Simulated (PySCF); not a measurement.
**SnO (tin(ii) oxide): levels of theory compared**

Wanted: a comparison of 5 runs (SVWN5/def2-TZVPPD, TPSS/def2-TZVPPD, wB97M-V/def2-TZVPPD, wB97X/def2-TZVPPD, SCS-MP2/def2-TZVPPD) of SnO (tin(ii) oxide). 

Program for the calculation: PySCF 2.14.0.

1 further run of the same task is left out (set aside as unsound or not needed). Runs told in other sessions of the task aren't counted.

## Step 1: The system as given

SnO: 2 atoms, total charge 0, spin state singlet. As SMILES, `[O]=[Sn]`. Geometry: a GFN2-xTB relaxation, a rough one for these elements and not checked as a minimum.

Bond lengths: O1–Sn2 1.804 Å.

## Step 2: A single-point energy at SVWN5/def2-TZVPPD (core potential) (run 1)

job.py reads:

```python
# tin(ii) oxide
from pyscf import gto, dft

mol = gto.M(
    atom='''
O        0.000000       0.000000       0.000000
Sn       0.000000       0.000000       1.803580
''',
    spin=0,
    verbose=3,
    max_memory=1860,
    basis='def2-tzvppd',
    ecp={'Sn': 'def2-svp'},
)

myscf = dft.RKS(mol, xc='svwn')
myscf.conv_tol = 1e-10
myscf.grids.level = 5
myscf.kernel()
if not myscf.converged:
    myscf = myscf.newton().run(myscf.mo_coeff, myscf.mo_occ)

e_final = myscf.e_tot
print('E(%s) = %.9f' % ('SVWN5', e_final))
```

The run is started by

```bash
$ OMP_NUM_THREADS=1 python job.py
```

Standard output:

```text
converged SCF energy = -288.703597527121
E(SVWN5) = -288.703597527
```

Wall time 2 s (1 thread of AMD EPYC 9R45 (Zen 5), shared host); peak memory 0.31 GiB.

## Step 3: The energy at TPSS/def2-TZVPPD (core potential) (run 2)

run.py reads:

```python
from pyscf import gto, dft

molecule = gto.Mole()
molecule.atom = [
    ('O', (0.000000, 0.000000, 0.000000)),
    ('Sn', (0.000000, 0.000000, 1.803580)),
]
molecule.spin = 0
molecule.max_memory = 1860
molecule.verbose = 3
molecule.ecp = {'Sn': 'def2-svp'}
molecule.basis = 'def2-tzvppd'
molecule.build()

mf = dft.RKS(molecule)
mf.xc = 'tpss'
mf.conv_tol = 1e-10
mf.grids.level = 5
mf.kernel()
if not mf.converged:
    mf = mf.newton().run(mf.mo_coeff, mf.mo_occ)

energy = mf.e_tot
print(f'total energy: {energy:.8f} hartree')
```

The run is started by

```bash
$ OMP_NUM_THREADS=1 python run.py
```

Standard output:

```text
converged SCF energy = -289.47985981582
total energy: -289.47985982 hartree
```

Wall time 5.1 s (1 thread of AMD EPYC 9R45 (Zen 5), shared host); peak memory 0.51 GiB.

Runs 3 to 4 aren't shown in full; the table further down has their settings and results.

## Step 4: The energy at SCS-MP2/def2-TZVPPD (core potential) (run 5)

job.py reads:

```python
from pyscf import gto, scf, mp

mol = gto.Mole()
mol.atom = '''
O      0.000000     0.000000     0.000000
Sn     0.000000     0.000000     3.408272
'''
mol.ecp = {'Sn': 'def2-svp'}
mol.basis = 'def2-tzvppd'
mol.verbose = 4
mol.unit = 'bohr'
mol.max_memory = 1860
mol.charge = 0
mol.build()

mf = scf.RHF(mol)
mf.conv_tol = 1e-10
mf.kernel()
if not mf.converged:
    mf = mf.newton().run(mf.mo_coeff, mf.mo_occ)

pt = mp.MP2(mf, frozen=5).run()
etot = mf.e_tot + 1.2 * pt.e_corr_os + pt.e_corr_ss / 3
print('E(%s) = %.9f' % ('SCS-MP2', etot))
```

The run is started by

```bash
$ OMP_NUM_THREADS=1 python job.py
```

Standard output:

```text
PySCF version 2.14.0

[INPUT] num. atoms = 2
[INPUT] num. electrons = 30
[INPUT] charge = 0
[INPUT] spin (= nelec alpha-beta = 2S) = 0
[INPUT] symmetry False subgroup None
[INPUT] Mole.unit = bohr
[INPUT] Symbol           X                Y                Z      unit          X                Y                Z       unit  Magmom
[INPUT]  1 O      0.000000000000   0.000000000000   0.000000000000 AA    0.000000000000   0.000000000000   0.000000000000 Bohr   0.0
[INPUT]  2 Sn     0.000000000000   0.000000000000   1.803579871017 AA    0.000000000000   0.000000000000   3.408272000000 Bohr   0.0

nuclear repulsion = 51.6390710600562
number of shells = 32
number of NR pGTOs = 152
number of NR cGTOs = 96
basis = def2-tzvppd
ecp = {'Sn': 'def2-svp'}

[... 43 lines left out ...]
converged SCF energy = -288.220783281449
[... 1 line left out ...]
******** <class 'pyscf.mp.mp2.RMP2'> ********
nocc = 10, nmo = 91
frozen orbitals 5
E(RMP2) = -288.790636177315  E_corr = -0.569852895865734
E(SCS-RMP2) = -288.749254529641  E_corr = -0.52847124819189
E_corr(same-spin) = -0.179252569438836
E_corr(oppo-spin) = -0.390600326426898
E(SCS-MP2) = -288.749254530
```

Run time: 1.3 s. Hardware: 1 thread of AMD EPYC 9R45 (Zen 5), shared host; peak memory 0.23 GiB.

## Step 5: The series

```csv
run,level,nlc grid,integration grid,energy (Eh),dipole moment (D) of the reference,HOMO energy (eV),LUMO energy (eV),wall time
1,SVWN5/def2-TZVPPD (core potential),–,5,-288.703598,3.90,-6.72,-3.22,2 s
2,TPSS/def2-TZVPPD (core potential),–,5,-289.479860,3.88,-6.53,-2.90,5.1 s
3,wB97M-V/def2-TZVPPD (core potential),1,5,-289.485852,4.49,-9.92,-0.57,17 s
4,wB97X/def2-TZVPPD (core potential),–,5,-289.569678,4.52,-9.97,-0.48,8.7 s
5,SCS-MP2/def2-TZVPPD (core potential),–,–,-288.749255,5.21,-10.46,0.17,1.3 s
```

## Step 6: What came out

| quantity | value |
| --- | --- |
| run 5: total energy | -288.74925 Eh |
| run 5: dipole moment (Hartree–Fock density) | 5.21 D |
| run 5: HOMO energy (Hartree–Fock orbitals) | -10.46 eV |
| run 5: LUMO energy (Hartree–Fock orbitals) | 0.17 eV |
| run 5: HOMO–LUMO gap (Hartree–Fock orbitals) | 10.63 eV |
| run 5: correlation energy (5 core orbitals frozen) | -528.5 mEh |

**Reading.** Over runs 1, 2, 3, 4 the dipole moment (its size) runs from 3.88 D (TPSS/def2-TZVPPD) to 4.52 D (wB97X/def2-TZVPPD). Over runs 1, 2, 3, 4 the HOMO–LUMO gap runs from 3.50 eV (SVWN5/def2-TZVPPD) to 9.49 eV (wB97X/def2-TZVPPD). Totals of different functionals can't be ranked against each other. All runs together took 34 s, the longest 17 s.
